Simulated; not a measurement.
# SmW2: from a guess to a relaxed structure, part 2 of 3

Where does this trial cell of SmW2 go when cell and atoms are let free?

DFT PBE, scalar-relativistic, plane waves, PAW; 4f electrons in the core of a trivalent norm-conserving potential. The steps go on from the part before.

## 4. Final relaxation

The end of the coarse run is made exact in the group found at a tolerance of 0.06 Å and reduced to its primitive cell.

input.yaml reads:

```yaml
crystal:
  lattice:
    - [0.0, 3.2510302098, 3.2510302098]
    - [3.2510302098, 0.0, 3.2510302098]
    - [3.2510302098, 3.2510302098, 0.0]
  atoms:
    - { symbol: Sm, position: [0.5, 0.5, 0.5] }
    - { symbol: W, position: [0.75, 0.75, 0.75] }
    - { symbol: W, position: [0.25, 0.25, 0.25] }
basis:
  ecutwfc: 690
kpoints:
  mp_grid: { grid: [12, 12, 12] }
hamiltonian:
  xc: pbe
  pseudopotentials:
    kind: paw
    paw: { Sm: "pseudopotentials/pbe/nc/lanthanide_3plus/Sm.nc.paw" }
scf:
  occupations: { method: gaussian, width: 0.1 }
output:
  forces: true
  stress: true
  eigenvalues: true
  write_density: true
  write_potential: true
  elf: true
  volumetric_format: npy
relax:
  adjacent_minimum: "off"
  f_tol: 0.01
  max_steps: 80
  cell: { stress_tol: 0.05 }
```

Command:

```sh
dft run input.yaml --threads 1 --pin off --max-ram 2560MiB --backend cpu --events-out ev --progress --plain --runs-dir out
```

Output:

```text
Warning: RAYON_NUM_THREADS=1 ignored (pool sized by the plan → 1); use --threads N
Sm: read from a norm-conserving record beside PAW files; such a site has no one-centre terms, and under a hybrid no exact exchange with its core (scaled_semilocal), whatever hamiltonian.pseudopotentials.frozen_core_exchange says
Engine: dft, x86_64-unknown-linux-gnu
Pseudopotentials: kind: paw
Pseudopotential: Sm, nc, valence charge 11, recommended cutoff 680.284656 eV (normal), <dir>
Pseudopotential: W, paw, valence charge 14, recommended cutoff 420 eV (normal), W.paw
Functional definition: PBE
  parameter kappa = 0.804
  parameter beta = 0.06672455060314922
  exchange = pbe_x(kappa = kappa, mu = beta*pi^2/3)
  correlation = pbe_c(beta = beta)
Crystal: 3 atoms, lattice volume = 68.722 Å³
Basis set: ecut = 690 eV, 2741 PW (Γ), exchange–correlation on 80×80×80 points (8 copies of the dense FFT grid, shifted against one another)
Bands: 24, of which v1, the nominal top of the filled ones, is band 20 counted from 1 (19 counted from 0)
Symmetry: 48 space group operations
Space group: Fm-3m (ITA 225), of the structure as read, at distance tolerance 4.1e-5 Å
k-points: 72 of 1728
Non-local potential: Sm, projectors of the file, l = 0: 2, l = 1: 2, l = 2: 2, l = 3: 1
Non-local potential: W, projectors of the file, l = 0: 3, l = 1: 2, l = 2: 2, l = 3: 1
PAW form: soft (Blöchl's): semilocal exchange-correlation on the pseudo side does not see the compensation charge
PAW one-centre angular grid: W, 590 points (default); XC on 64 Gauss nodes
Initial density: superposition of atomic densities (chi_scale 0.1, normalization cell, long waves kept (reshape's long-wave potential 0.00 eV rms))
Initial wavefunctions: pseudopotential atomic-orbital guess
Functional: x = pbe(κ = 0.804, μ = 0.2195149727645171), c = pbe(β = 0.06672455060314922)
SCF iter   1: F=—  HF=-21857.003305 eV  |F-HF|=—  |Δ(HF+E_count)|=         —  Δρ=1.08e-1  dr2=1.82e1  ethr=3.10e-3  ⟨swp⟩=5.3  Hψ=7628  notcnv=0
preconditioner: auto → Kerker (q_TF=auto, 2.482 Å⁻¹)  [metal: Δε(μ)=0.023 eV  Ē_g=3.313 eV  σ=0.100 eV  W_gap=0.13  n_scr=14 (ndim 8)  ℏωp=17.3 eV  f_vac=0.000  D(μ)=4.51/eV (n_scr^D=58)]
SCF iter   2: F=—  HF=-21853.486832 eV  |F-HF|=—  |Δ(HF+E_count)|=    3.52e0  Δρ=3.63e-2  dr2=2.04e0  ethr=3.10e-3  ⟨swp⟩=3.5  Hψ=4326  notcnv=0  defer=9
SCF iter   3: F=—  HF=-21853.058896 eV  |F-HF|=—  |Δ(HF+E_count)|=   4.28e-1  Δρ=7.88e-3  dr2=8.72e-2  ethr=3.10e-3  ⟨swp⟩=2.4  Hψ=2665  notcnv=0  defer=9
SCF iter   4: F=—  HF=-21853.034821 eV  |F-HF|=—  |Δ(HF+E_count)|=   2.41e-2  Δρ=2.41e-3  dr2=8.73e-3  ethr=2.24e-4  ⟨swp⟩=2.2  Hψ=2899  notcnv=0  defer=8
SCF iter   5: F=—  HF=-21853.033599 eV  |F-HF|=—  |Δ(HF+E_count)|=   1.22e-3  Δρ=9.60e-4  dr2=1.37e-3  ethr=2.24e-5  ⟨swp⟩=2.0  Hψ=2281  notcnv=0  defer=8
SCF iter   6: F=—  HF=-21853.033624 eV  |F-HF|=—  |Δ(HF+E_count)|=   2.45e-5  Δρ=2.77e-4  dr2=5.86e-5  ethr=3.51e-6  ⟨swp⟩=2.0  Hψ=2259  notcnv=0  defer=7
SCF iter   7: F=—  HF=-21853.033673 eV  |F-HF|=—  |Δ(HF+E_count)|=   4.94e-5  Δρ=4.39e-5  dr2=8.72e-7  ethr=1.50e-7  ⟨swp⟩=2.0  Hψ=2413  notcnv=0  defer=7
SCF iter   8: F=—  HF=-21853.033675 eV  |F-HF|=—  |Δ(HF+E_count)|=   1.96e-6  Δρ=1.00e-5  dr2=1.21e-7  ethr=2.56e-10  ⟨swp⟩=12.8  Hψ=15092  notcnv=0
SCF iter   9: F=-21853.033675 eV  HF=-21853.033675 eV  |F-HF|=2.76e-10  |Δ(HF+E_count)|=   2.45e-8  Δρ=1.49e-6  dr2=1.83e-9  ethr=2.56e-10  ⟨swp⟩=9.1  Hψ=11025  notcnv=0
SCF 1 converged in 9 iterations: F = -21853.033675 eV  dr2 = 1.83e-9
relax step   1: F+E_penalty+E_count = -21853.03367503 eV  Δ(F+E_penalty+E_count) = +0.000e0 eV  max|allowed force component| = 1.079e-17 eV/Å  Δτ_max = 0.0000 Å  P = -1.541 GPa  Ω = 68.722 Å³  (9 SCF iters, dr2 threshold 1.00e-7 eV, accepted)
Crystal: 3 atoms, lattice volume = 66.198 Å³
Basis set: ecut = 690 eV, 2733 PW (Γ), exchange–correlation on 80×80×80 points (8 copies of the dense FFT grid, shifted against one another)
Initial density: handed on by an earlier stage of this run
Initial wavefunctions: those handed on with the density
iter 1 solved again at ethr=1.75e-5 eV; its pass at ethr=3.10e-3 eV (dr2=6.82e-3 eV) is discarded
SCF iter   1: F=—  HF=-21853.032241 eV  |F-HF|=—  |Δ(HF+E_count)|=         —  Δρ=2.49e-3  dr2=6.84e-3  ethr=1.75e-5  ⟨swp⟩=2.2  Hψ=10504  notcnv=0
preconditioner: auto → Kerker (q_TF=auto, 2.498 Å⁻¹)  [metal: Δε(μ)=0.004 eV  Ē_g=7.902 eV  σ=0.100 eV  W_gap=0.02  n_scr=14 (ndim 8)  ℏωp=20.9 eV  f_vac=0.000  D(μ)=3.77/eV (n_scr^D=26)]
SCF iter   2: F=—  HF=-21853.030971 eV  |F-HF|=—  |Δ(HF+E_count)|=   1.27e-3  Δρ=1.44e-3  dr2=2.41e-3  ethr=1.75e-5  ⟨swp⟩=1.7  Hψ=1797  notcnv=0
SCF iter   3: F=—  HF=-21853.030371 eV  |F-HF|=—  |Δ(HF+E_count)|=   6.00e-4  Δρ=3.60e-4  dr2=2.07e-4  ethr=6.17e-6  ⟨swp⟩=2.0  Hψ=2268  notcnv=0
SCF iter   4: F=—  HF=-21853.030327 eV  |F-HF|=—  |Δ(HF+E_count)|=   4.43e-5  Δρ=1.47e-4  dr2=2.56e-5  ethr=5.32e-7  ⟨swp⟩=2.0  Hψ=2287  notcnv=0
SCF iter   5: F=—  HF=-21853.030327 eV  |F-HF|=—  |Δ(HF+E_count)|=   5.10e-7  Δρ=7.73e-5  dr2=7.17e-6  ethr=6.57e-8  ⟨swp⟩=2.0  Hψ=2413  notcnv=0
SCF iter   6: F=—  HF=-21853.030327 eV  |F-HF|=—  |Δ(HF+E_count)|=   6.45e-7  Δρ=1.90e-5  dr2=3.98e-7  ethr=1.84e-8  ⟨swp⟩=2.0  Hψ=2352  notcnv=0
SCF iter   7: F=-21853.030327 eV  HF=-21853.030327 eV  |F-HF|=3.93e-9  |Δ(HF+E_count)|=   4.57e-8  Δρ=2.24e-6  dr2=3.71e-9  ethr=7.69e-10  ⟨swp⟩=10.4  Hψ=12470  notcnv=0
SCF 2 converged in 7 iterations: F = -21853.030327 eV  dr2 = 3.71e-9
relax step   2: F+E_penalty+E_count = -21853.03032657 eV  Δ(F+E_penalty+E_count) = +3.348e-3 eV  max|allowed force component| = 2.282e-16 eV/Å  Δτ_max = 0.0000 Å  P = +2.089 GPa  Ω = 66.198 Å³  energy of the carried Pulay correction = +2.994e-5 eV  (7 SCF iters, dr2 threshold 3.00e-7 eV, rejected (line search))
Crystal: 3 atoms, lattice volume = 67.627 Å³
iter 1 solved again at ethr=5.73e-6 eV; its pass at ethr=3.10e-3 eV (dr2=2.23e-3 eV) is discarded
SCF iter   1: F=—  HF=-21853.039832 eV  |F-HF|=—  |Δ(HF+E_count)|=         —  Δρ=1.41e-3  dr2=2.25e-3  ethr=5.73e-6  ⟨swp⟩=3.0  Hψ=10094  notcnv=0
preconditioner: auto → Kerker (q_TF=auto, 2.489 Å⁻¹)  [metal: Δε(μ)=0.017 eV  Ē_g=7.804 eV  σ=0.100 eV  W_gap=0.10  n_scr=14 (ndim 8)  ℏωp=20.7 eV  f_vac=0.000  D(μ)=3.77/eV (n_scr^D=26)]
SCF iter   2: F=—  HF=-21853.039424 eV  |F-HF|=—  |Δ(HF+E_count)|=   4.07e-4  Δρ=8.28e-4  dr2=8.17e-4  ethr=5.73e-6  ⟨swp⟩=1.6  Hψ=1778  notcnv=0
SCF iter   3: F=—  HF=-21853.039225 eV  |F-HF|=—  |Δ(HF+E_count)|=   2.00e-4  Δρ=2.10e-4  dr2=7.19e-5  ethr=2.10e-6  ⟨swp⟩=2.0  Hψ=2263  notcnv=0
SCF iter   4: F=—  HF=-21853.039214 eV  |F-HF|=—  |Δ(HF+E_count)|=   1.07e-5  Δρ=9.46e-5  dr2=1.14e-5  ethr=1.84e-7  ⟨swp⟩=2.0  Hψ=2297  notcnv=0
SCF iter   5: F=—  HF=-21853.039213 eV  |F-HF|=—  |Δ(HF+E_count)|=   1.11e-6  Δρ=5.22e-5  dr2=3.40e-6  ethr=2.92e-8  ⟨swp⟩=2.1  Hψ=2480  notcnv=0
SCF iter   6: F=—  HF=-21853.039208 eV  |F-HF|=—  |Δ(HF+E_count)|=   4.95e-6  Δρ=1.59e-5  dr2=2.99e-7  ethr=8.72e-9  ⟨swp⟩=2.0  Hψ=2353  notcnv=0
SCF iter   7: F=—  HF=-21853.039208 eV  |F-HF|=—  |Δ(HF+E_count)|=   8.12e-9  Δρ=2.08e-6  dr2=4.55e-9  ethr=7.68e-10  ⟨swp⟩=2.0  Hψ=2382  notcnv=0
SCF iter   8: F=—  HF=-21853.039208 eV  |F-HF|=—  |Δ(HF+E_count)|=   1.94e-9  Δρ=2.26e-7  dr2=4.03e-11  ethr=1.17e-11  ⟨swp⟩=2.0  Hψ=2389  notcnv=0
SCF iter   9: F=-21853.039208 eV  HF=-21853.039208 eV  |F-HF|=7.28e-12  |Δ(HF+E_count)|=  4.37e-11  Δρ=2.16e-8  dr2=1.76e-13  ethr=1.00e-12  ⟨swp⟩=6.8  Hψ=8656  notcnv=0
SCF 3 converged in 9 iterations: F = -21853.039208 eV  dr2 = 1.76e-13
relax step   3: F+E_penalty+E_count = -21853.03920792 eV  Δ(F+E_penalty+E_count) = -5.533e-3 eV  max|allowed force component| = 2.298e-16 eV/Å  Δτ_max = 0.0000 Å  P = -0.054 GPa  Ω = 67.627 Å³  energy of the carried Pulay correction = +1.285e-5 eV  (9 SCF iters, accepted)
Crystal: 3 atoms, lattice volume = 67.588 Å³
iter 1 solved again at ethr=4.42e-9 eV; its pass at ethr=3.10e-3 eV (dr2=1.72e-6 eV) is discarded
SCF iter   1: F=—  HF=-21853.039215 eV  |F-HF|=—  |Δ(HF+E_count)|=         —  Δρ=3.84e-5  dr2=1.69e-6  ethr=4.42e-9  ⟨swp⟩=3.2  Hψ=10098  notcnv=0
preconditioner: auto → Kerker (q_TF=auto, 2.489 Å⁻¹)  [metal: Δε(μ)=0.020 eV  Ē_g=7.815 eV  σ=0.100 eV  W_gap=0.11  n_scr=14 (ndim 8)  ℏωp=20.7 eV  f_vac=0.000  D(μ)=3.77/eV (n_scr^D=26)]
SCF iter   2: F=—  HF=-21853.039215 eV  |F-HF|=—  |Δ(HF+E_count)|=   1.58e-7  Δρ=2.16e-5  dr2=5.54e-7  ethr=4.33e-9  ⟨swp⟩=1.8  Hψ=1813  notcnv=0
SCF iter   3: F=—  HF=-21853.039215 eV  |F-HF|=—  |Δ(HF+E_count)|=   1.47e-7  Δρ=5.41e-6  dr2=5.28e-8  ethr=1.42e-9  ⟨swp⟩=2.0  Hψ=2223  notcnv=0
iter 4 did not close the SCF: its close was put off for the readings that it lacked (scf_convergence_deferred on its scf_iter line)
SCF iter   4: F=-21853.039215 eV  HF=-21853.039215 eV  |F-HF|=5.53e-10  |Δ(HF+E_count)|=   1.17e-8  Δρ=1.88e-6  dr2=4.14e-9  ethr=1.35e-10  ⟨swp⟩=2.0  Hψ=2291  notcnv=0
iter 5 did not close the SCF: its close was put off for the readings that it lacked (scf_convergence_deferred on its scf_iter line)
SCF iter   5: F=-21853.039215 eV  HF=-21853.039215 eV  |F-HF|=1.67e-10  |Δ(HF+E_count)|=  8.88e-10  Δρ=4.46e-7  dr2=1.57e-10  ethr=1.06e-11  ⟨swp⟩=2.0  Hψ=2422  notcnv=0
SCF iter   6: F=-21853.039215 eV  HF=-21853.039215 eV  |F-HF|=1.09e-11  |Δ(HF+E_count)|=  1.82e-10  Δρ=7.70e-8  dr2=2.99e-12  ethr=1.00e-12  ⟨swp⟩=5.5  Hψ=9017  notcnv=0
SCF 4 converged in 6 iterations: F = -21853.039215 eV  dr2 = 2.99e-12
relax step   4: F+E_penalty+E_count = -21853.03921471 eV  Δ(F+E_penalty+E_count) = -6.791e-6 eV  max|allowed force component| = 2.190e-16 eV/Å  Δτ_max = 0.0000 Å  P = +0.001 GPa  Ω = 67.588 Å³  energy of the carried Pulay correction = +1.331e-5 eV  (6 SCF iters, accepted)
Initial wavefunctions: pseudopotential atomic-orbital guess (no wavefunctions were taken with the density)
iter 1 solved again at ethr=4.43e-9 eV; its pass at ethr=3.10e-3 eV (dr2=1.73e-6 eV) is discarded
SCF iter   1: F=—  HF=-21853.039204 eV  |F-HF|=—  |Δ(HF+E_count)|=         —  Δρ=4.21e-6  dr2=6.91e-10  ethr=4.43e-9  ⟨swp⟩=5.0  Hψ=14666  notcnv=0
SCF iter   2: F=—  HF=-21853.039204 eV  |F-HF|=—  |Δ(HF+E_count)|=   6.78e-7  Δρ=2.23e-6  dr2=1.92e-10  ethr=1.77e-12  ⟨swp⟩=3.7  Hψ=4019  notcnv=0
iter 3 did not close the SCF: its close was put off for the readings that it lacked (scf_convergence_deferred on its scf_iter line)
SCF iter   3: F=-21853.039204 eV  HF=-21853.039204 eV  |F-HF|=3.64e-12  |Δ(HF+E_count)|=   1.53e-9  Δρ=1.01e-7  dr2=2.25e-12  ethr=1.00e-12  ⟨swp⟩=2.4  Hψ=2874  notcnv=0
iter 4 did not close the SCF: its close was put off for the readings that it lacked (scf_convergence_deferred on its scf_iter line)
SCF iter   4: F=-21853.039204 eV  HF=-21853.039204 eV  |F-HF|=1.46e-11  |Δ(HF+E_count)|=  3.64e-12  Δρ=2.91e-8  dr2=3.65e-13  ethr=1.00e-12  ⟨swp⟩=1.1  Hψ=1736  notcnv=0
iter 5 did not close the SCF: its close was put off for the readings that it lacked (scf_convergence_deferred on its scf_iter line)
SCF iter   5: F=-21853.039204 eV  HF=-21853.039204 eV  |F-HF|=7.28e-12  |Δ(HF+E_count)|=  1.09e-11  Δρ=6.90e-9  dr2=2.70e-14  ethr=1.00e-12  ⟨swp⟩=1.0  Hψ=1730  notcnv=0
iter 6 did not close the SCF: its close was put off for the readings that it lacked (scf_convergence_deferred on its scf_iter line)
SCF iter   6: F=-21853.039204 eV  HF=-21853.039204 eV  |F-HF|=3.64e-12  |Δ(HF+E_count)|=  3.64e-12  Δρ=1.09e-9  dr2=1.27e-15  ethr=1.00e-12  ⟨swp⟩=1.1  Hψ=1732  notcnv=0
SCF iter   7: F=-21853.039204 eV  HF=-21853.039204 eV  |F-HF|=7.28e-12  |Δ(HF+E_count)|=  7.28e-12  Δρ=3.08e-10  dr2=1.30e-16  ethr=1.00e-12  ⟨swp⟩=3.1  Hψ=4905  notcnv=0
SCF 5 converged in 7 iterations: F = -21853.039204 eV  dr2 = 1.30e-16
relax step   5: F+E_penalty+E_count = -21853.03920429 eV  Δ(F+E_penalty+E_count) = +1.043e-5 eV  max|allowed force component| = 1.665e-16 eV/Å  Δτ_max = 0.0000 Å  P = +0.001 GPa  Ω = 67.588 Å³  stress off target by 6.59e-4 GPa  SCF on the basis re-selected at this cell (its energy is not comparable with the rows above)  (7 SCF iters)
basis re-selected at this cell: Δ(F+E_penalty+E_count) = +1.043e-5 eV, ΔP = -0.001 GPa vs the last step (what re-selecting the basis moved, of the pressure what is left beyond the Pulay correction that the steps carried, after the strain that the cell walked since its last selection, with what the two solves' SCF thresholds leave and, on support functions, any second-order correction that the steps lacked; it is no measure of the basis error at this ecutwfc). This SCF's stress stands 6.59e-4 GPa from its target on what of the cell is left free (relax.cell.stress_tol is 5.00e-2 GPa) and its largest allowed force component is 1.67e-16 eV/Å (relax.f_tol is 1.00e-2 eV/Å): within both
SCF converged after 7 iterations
Free energy (F): -21853.039204 eV
Harris-Foulkes:  -21853.039204 eV  (|F-HF|=7.28e-12)
Internal energy: -21853.020359 eV  (E = F + TS)
E sigma→0 (E₀):  -21853.029781 eV
Entropy (-TS):   -0.018846 eV (-6.282 meV/atom)
Fermi energy:    14.889517 eV
--- Per-component energies (eV) ---
  E_band       = -392.649053
  E_kinetic    = 1160.748610
  E_local      = -2281.573029  (includes V_loc(G=0)·N_el)
  E_nonlocal   = 41.801095
  E_hartree    = 798.971334
  E_xc         = -802.515725
  E_vxc        = -660.866291  (∫ρ·V_xc dr)
  E_paw        = -17125.842337  (= ΣΔE_a)
  E_vpaw       = -250.702090  (= ΣTr[D̂ρ^β])
  E_aug_tail   = -0.000016  (compensation charges beyond the density's cutoff)
  E_ewald      = -3644.610291
  E_smearing   = -0.018846  (= −TS)
  E_closure    = 0.000000  (closes the sum)
  Σ components = -21853.039204   (vs F -21853.039204, Δ=0.00e0)
--- Forces (eV/Å), atoms counted from 1 ---
  atom   1  Sm     0.00000000     0.00000000     0.00000000
  atom   2  W      0.00000000    -0.00000000    -0.00000000
  atom   3  W     -0.00000000     0.00000000     0.00000000
  max |Σ_I F_I| component: 2.78e-17 eV/Å
--- Stress (GPa, compression-positive) ---
        0.000659      -0.000000       0.000000
       -0.000000       0.000659      -0.000000
        0.000000      -0.000000       0.000659
  P = ⅓ Tr σ = 0.0007 GPa (0.007 kbar)
--- Band table (eV; the first three rows and the last of 72) ---
  k-point 0: bands = ["-58.9506", "-58.9313", "-24.3320", "-23.2623", "-23.2623", "-23.2623", "-23.1243", "-23.1243", "-23.1243", "-4.1702", "-4.1702", "-4.1702", "8.8764", "11.6558", "11.6558", "14.0794", "14.0794", "14.0794", "14.8328", "14.8328", "14.8328", "17.6631", "17.6631", "17.6631"]
  k-point 1: bands = ["-58.9503", "-58.9316", "-24.3416", "-23.2604", "-23.2601", "-23.2601", "-23.1268", "-23.1268", "-23.1156", "-4.1754", "-4.1680", "-4.1680", "9.0001", "11.7088", "11.7088", "13.8506", "14.0522", "14.0522", "14.8474", "14.8474", "15.0106", "17.2784", "17.2843", "17.2843"]
  k-point 2: bands = ["-58.9493", "-58.9326", "-24.3674", "-23.2536", "-23.2536", "-23.2528", "-23.1341", "-23.1341", "-23.0946", "-4.1893", "-4.1622", "-4.1622", "9.3552", "11.8662", "11.8662", "13.5111", "13.9659", "13.9659", "14.8967", "14.8967", "15.0845", "16.5934", "16.7491", "16.7491"]
  k-point 71: bands = ["-58.9409", "-58.9409", "-24.5158", "-23.2976", "-23.1979", "-23.1979", "-23.0991", "-23.0952", "-23.0773", "-4.2056", "-4.2056", "-4.1069", "11.5850", "11.5850", "12.0492", "13.4783", "14.1000", "14.1547", "14.1547", "15.1237", "15.1237", "15.5521", "15.9603", "17.6713"]
--- Relaxed structure (4 steps of the walk, 3 accepted, 1 SCFs on fresh bases) ---
  F+E_penalty+E_count = -21853.03920429 eV   max|allowed force component| = 1.665e-16 eV/Å   (the final SCF, on the basis selected at the relaxed cell)
  cell:  # Å, volume = 67.5882 Å³
    - [8.916901057567304e-35, 3.2330582660647256, 3.2330582660647256]
    - [3.2330582660647256, 1.095504987072552e-33, 3.2330582660647256]
    - [3.2330582660647256, 3.2330582660647256, -1.3630120187995704e-33]
  atoms:
    - { symbol: Sm, position: [0.5, 0.5, 0.5] }
    - { symbol: W, position: [0.75, 0.75, 0.75] }
    - { symbol: W, position: [0.25, 0.25, 0.25] }
```

It took 3.6 min on 1 thread of Intel Xeon at 2.50GHz (Skylake/Cascade Lake), shared host; peak memory 0.52 GiB.

The steps of the relaxation:

| step | E - E(step 1) (eV/cell) | largest force component (eV/Å) | pressure (GPa) | volume (Å³) |
| --- | --- | --- | --- | --- |
| 1 | 0.0000 | 0.0000 | -1.54 | 68.72 |
| 2 | 0.0033 | 0.0000 | 2.09 | 66.20 |
| 3 | -0.0055 | 0.0000 | -0.05 | 67.63 |
| 4 | -0.0055 | 0.0000 | 0.00 | 67.59 |
| 5 | -0.0055 | 0.0000 | 0.00 | 67.59 |

Step 1 is the start. Step 5 repeats the geometry before it on a plane-wave basis chosen anew for that cell, so its energy need not be comparable with the rows above. Step 2 was tried and not accepted.

Lengths and angles in the start's conventional setting:

|  | before | after | change |
| --- | --- | --- | --- |
| a (Å) | 6.502 | 6.466 | -0.6 % |
| b (Å) | 6.502 | 6.466 | -0.6 % |
| c (Å) | 6.502 | 6.466 | -0.6 % |
| volume (Å³/atom) | 22.91 | 22.53 | -1.6 % |
| shortest distance (Å) | 2.815 | 2.800 | -0.6 % |
| space group (0.01 Å) | Fm-3m | Fm-3m | same |

Forces and stress were held to the start's 48 operations: a distortion of lower symmetry was not tested.

Axes a, b and c in the maps are those of this run's conventional cell (a, b, c = 6.466, 6.466, 6.466 Å).

Density in a lattice plane of the grid's cell (edges 6.47 and 6.47 Å, at 0.250 of the third edge), which holds W.

Values in e/Å³, 12 rows by 12 columns:
```
0.14 0.19 0.35 0.55 0.35 0.19 0.14 0.19 0.35 0.55 0.35 0.19
0.21 0.35 2.11 4.24 2.11 0.35 0.21 0.35 2.11 4.24 2.11 0.35
0.25 0.55 4.24 3.66 4.24 0.55 0.25 0.55 4.24 3.66 4.24 0.55
0.21 0.35 2.11 4.24 2.11 0.35 0.21 0.35 2.11 4.24 2.11 0.35
0.14 0.19 0.35 0.55 0.35 0.19 0.14 0.19 0.35 0.55 0.35 0.19
0.11 0.14 0.21 0.25 0.21 0.14 0.11 0.14 0.21 0.25 0.21 0.14
0.14 0.19 0.35 0.55 0.35 0.19 0.14 0.19 0.35 0.55 0.35 0.19
0.21 0.35 2.11 4.24 2.11 0.35 0.21 0.35 2.11 4.24 2.11 0.35
0.25 0.55 4.24 3.66 4.24 0.55 0.25 0.55 4.24 3.66 4.24 0.55
0.21 0.35 2.11 4.24 2.11 0.35 0.21 0.35 2.11 4.24 2.11 0.35
0.14 0.19 0.35 0.55 0.35 0.19 0.14 0.19 0.35 0.55 0.35 0.19
0.11 0.14 0.21 0.25 0.21 0.14 0.11 0.14 0.21 0.25 0.21 0.14
```
Columns run along the first of these edges and rows up along the second, over one cell in 12 and 12 even steps from the bottom left corner. Atoms in the plane (fractional): W at (0.25, 0.75), W at (0.75, 0.25), W at (0.25, 0.25), W at (0.75, 0.75).

ELF in the same plane.

Values, 12 rows by 12 columns:
```
0.25 0.28 0.26 0.30 0.26 0.28 0.25 0.28 0.26 0.30 0.26 0.28
0.47 0.26 0.57 0.67 0.57 0.26 0.47 0.26 0.57 0.67 0.57 0.26
0.51 0.30 0.67 0.00 0.67 0.30 0.51 0.30 0.67 0.00 0.67 0.30
0.47 0.26 0.57 0.67 0.57 0.26 0.47 0.26 0.57 0.67 0.57 0.26
0.25 0.28 0.26 0.30 0.26 0.28 0.25 0.28 0.26 0.30 0.26 0.28
0.12 0.25 0.47 0.51 0.47 0.25 0.12 0.25 0.47 0.51 0.47 0.25
0.25 0.28 0.26 0.30 0.26 0.28 0.25 0.28 0.26 0.30 0.26 0.28
0.47 0.26 0.57 0.67 0.57 0.26 0.47 0.26 0.57 0.67 0.57 0.26
0.51 0.30 0.67 0.00 0.67 0.30 0.51 0.30 0.67 0.00 0.67 0.30
0.47 0.26 0.57 0.67 0.57 0.26 0.47 0.26 0.57 0.67 0.57 0.26
0.25 0.28 0.26 0.30 0.26 0.28 0.25 0.28 0.26 0.30 0.26 0.28
0.12 0.25 0.47 0.51 0.47 0.25 0.12 0.25 0.47 0.51 0.47 0.25
```
Columns run along the first of these edges and rows up along the second, over one cell in 12 and 12 even steps from the bottom left corner. Atoms in the plane (fractional): W at (0.25, 0.75), W at (0.75, 0.25), W at (0.25, 0.25), W at (0.75, 0.75).

Both are smooth fields of the valence electrons: close to the nuclei they are not physical.

The highest ELF values outside the cores: 0.51 on the W–W line, 1.6 Å from W.

(Part 2 of 3 ends here.)
